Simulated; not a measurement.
# BiBPbO4: the cost of one run

Program: an electronic-structure code. Level of theory: DFT, PBE, plane-wave PAW, default files, scalar-relativistic, as far as a step names no other. These are calculated values, not measurements.

### 1 The structure to begin with

The structure is monoclinic, space group P2_1/c (No. 14). Conventional cell: a = 7.515 Å, b = 7.502 Å, c = 10.476 Å, α = 90.00°, β = 133.24°, γ = 90.00°. B (site symmetry 1) has 3 O at 1.37 to 1.39 Å as nearest neighbours. Bi (site symmetry 1) has 6 O at 2.19 to 2.56 Å as nearest neighbours. Pb (site symmetry 1) is surrounded by 3 O at 2.32 to 2.34 Å. O (site symmetry 1) is surrounded by 2 Bi at 2.19 to 2.21 Å and 1 Pb at 2.33 Å. O (site symmetry 1) is surrounded by 1 B at 1.38 Å. O (site symmetry 1) is surrounded by 1 B at 1.39 Å. O (site symmetry 1) has 1 B at 1.37 Å as nearest neighbours.

Coordinates:

```
B Bi Pb O
1.0
     7.51548    0.00000    0.00000
     0.00000    7.50229    0.00000
    -7.17717    0.00000    7.63106
B Bi Pb O
4 4 4 16
Direct
  0.99961 0.24381 0.01159
  0.00039 0.75619 0.98841
  0.99961 0.25619 0.51159
  0.00039 0.74381 0.48841
  0.18008 0.99995 0.34182
  0.18008 0.50005 0.84182
  0.81992 0.00005 0.65818
  0.81992 0.49995 0.15818
  0.50015 0.89265 0.81831
  0.50015 0.60735 0.31831
  0.49985 0.39265 0.68169
  0.49985 0.10735 0.18169
  0.49867 0.89784 0.39556
  0.21277 0.79063 0.52930
  0.50133 0.39784 0.10444
  0.21277 0.70937 0.02930
  0.79131 0.70407 0.31600
  0.00757 0.26224 0.38509
  0.99243 0.76224 0.11491
  0.50133 0.10216 0.60444
  0.78723 0.29063 0.97070
  0.78723 0.20937 0.47070
  0.00757 0.23776 0.88509
  0.20869 0.20407 0.18400
  0.20869 0.29593 0.68400
  0.99243 0.73776 0.61491
  0.79131 0.79593 0.81600
  0.49867 0.60216 0.89556
```

### 2 Single point at the given positions

File input.yaml:

```yaml
crystal:
  lattice:
    - [7.515476258, 0.0, 0.0]
    - [0.0, 7.50228763, 0.0]
    - [-7.1771650796, 0.0, 7.631063923]
  atoms:
    - { symbol: B, position: [0.99961158, 0.24381258, 0.01159305] }
    - { symbol: B, position: [0.00038842, 0.75618742, 0.98840695] }
    - { symbol: B, position: [0.99961158, 0.25618742, 0.51159305] }
    - { symbol: B, position: [0.00038842, 0.74381258, 0.48840695] }
    - { symbol: Bi, position: [0.1800841, 0.99995195, 0.34182227] }
    - { symbol: Bi, position: [0.1800841, 0.50004805, 0.84182227] }
    - { symbol: Bi, position: [0.8199159, 4.805e-05, 0.65817773] }
    - { symbol: Bi, position: [0.8199159, 0.49995195, 0.15817773] }
    - { symbol: Pb, position: [0.50014735, 0.89264924, 0.81831375] }
    - { symbol: Pb, position: [0.50014735, 0.60735076, 0.31831375] }
    - { symbol: Pb, position: [0.49985265, 0.39264924, 0.68168625] }
    - { symbol: Pb, position: [0.49985265, 0.10735076, 0.18168625] }
    - { symbol: O, position: [0.4986712, 0.89784018, 0.39555553] }
    - { symbol: O, position: [0.21277296, 0.79063018, 0.52930193] }
    - { symbol: O, position: [0.5013288, 0.39784018, 0.10444447] }
    - { symbol: O, position: [0.21277296, 0.70936982, 0.02930193] }
    - { symbol: O, position: [0.79130793, 0.70406679, 0.31600192] }
    - { symbol: O, position: [0.00756624, 0.262243, 0.3850939] }
    - { symbol: O, position: [0.99243376, 0.762243, 0.1149061] }
    - { symbol: O, position: [0.5013288, 0.10215982, 0.60444447] }
    - { symbol: O, position: [0.78722704, 0.29063018, 0.97069807] }
    - { symbol: O, position: [0.78722704, 0.20936982, 0.47069807] }
    - { symbol: O, position: [0.00756624, 0.237757, 0.8850939] }
    - { symbol: O, position: [0.20869207, 0.20406679, 0.18399808] }
    - { symbol: O, position: [0.20869207, 0.29593321, 0.68399808] }
    - { symbol: O, position: [0.99243376, 0.737757, 0.6149061] }
    - { symbol: O, position: [0.79130793, 0.79593321, 0.81600192] }
    - { symbol: O, position: [0.4986712, 0.60215982, 0.89555553] }
kpoints:
  mp_grid: { grid: [4, 3, 3] }
scf:
  occupations: { method: fermi_dirac, width: 0.02 }
hamiltonian:
  xc: pbe
  pseudopotentials: { kind: paw }
output:
  forces: true
  stress: true
  populations: true
  efg:
    quadrupole_moments_barn: { B: 0.04059, Bi: -0.516, O: -0.02558 }
    contact_densities: true
```

Started as:

```bash
$ dft run input.yaml --threads 1 --pin off --max-ram 3072MiB --backend cpu --events-out ev --progress --plain --runs-dir out
```

Q: Estimate wall time and peak memory on 1 thread of an Arm CPU, shared host.

About 2.1 min, with a peak of 1.1 GiB.
